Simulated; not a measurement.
**A two-dimensional sheet of ZrTeSe of the 1H type: thickness against lattice constant**

Computed with an electronic-structure code (DFT PBE+D3(BJ), scalar-relativistic, plane waves, PAW, unless a step's input says otherwise).

### 1 The structure to begin with

Symmetry: P3m1, No. 156, trigonal system. The conventional cell has a = 3.767 Å, b = 3.767 Å, c = 32.000 Å, α = 90.00°, β = 90.00°, γ = 120.00°. Around Zr (site symmetry 3m) lie 3 Se at 2.68 Å and 3 Te at 2.94 Å. Se (site symmetry 3m) is surrounded by 3 Zr at 2.68 Å. Around Te (site symmetry 3m) lie 3 Zr at 2.94 Å.

As a file:

```xyz
3
Lattice="3.7666 0.0000 0.0000 -1.8833 3.2619 0.0000 0.0000 0.0000 32.0000" Properties=species:S:1:pos:R:3 pbc="T T T"
Zr    0.0000    0.0000   16.1334
Se    0.0000    2.1746   17.7077
Te    0.0000    2.1746   14.1589
```

This sheet was relaxed beforehand with the same method; its gap on the mesh is 0.31 eV.

### 2 Plan of the scan

Atoms count from 1 in the order of the input.

The lattice constant and the thickness of a sheet are varied, nothing relaxed.

First coordinate, lattice constant a of the sheet (both vectors scaled alike): 7 values from 3.578 to 3.955 Å. Second coordinate, thickness: height of Se2 above Te3, all heights scaled alike: 7 values from 3.318 to 3.779 Å.

Nothing else is relaxed. Points are written as (first, second).

### 3 The run at (3.704 Å, 3.318 Å)

Along c the cell is not periodic, so the sheet has no images above or below.

Contents of input.yaml:

```yaml
crystal:
  lattice:
    - [3.704, 0.0, 0.0]
    - [-1.852, 3.2077580956, 0.0]
    - [0.0, 0.0, 32.0]
  atoms:
    - { symbol: Zr, position: [0.0, 0.0, 0.5037619661] }
    - { symbol: Se, position: [0.3333333333, 0.6666666667, 0.5497594992] }
    - { symbol: Te, position: [0.3333333333, 0.6666666667, 0.4460719992] }
  periodic: [true, true, false]
basis:
  ecutwfc: 420
kpoints:
  mp_grid: { grid: [12, 12, 1] }
hamiltonian:
  xc: pbe
  dispersion: d3bj
scf:
  occupations: { method: gaussian, width: 0.02 }
output:
  forces: true
  stress: true
  eigenvalues: true
  write_density: true
  write_potential: true
  elf: true
  volumetric_format: npy
```

Run with:

```bash
$ dft run input.yaml --threads 1 --pin off --max-ram 3072MiB --backend cpu --events-out ev --progress --plain --runs-dir out
```

Q: Estimate wall time and peak memory on 1 thread of Intel Xeon Platinum 8375C at 2.90GHz (Ice Lake), shared host.

About 26 s, with a peak of 0.64 GiB.
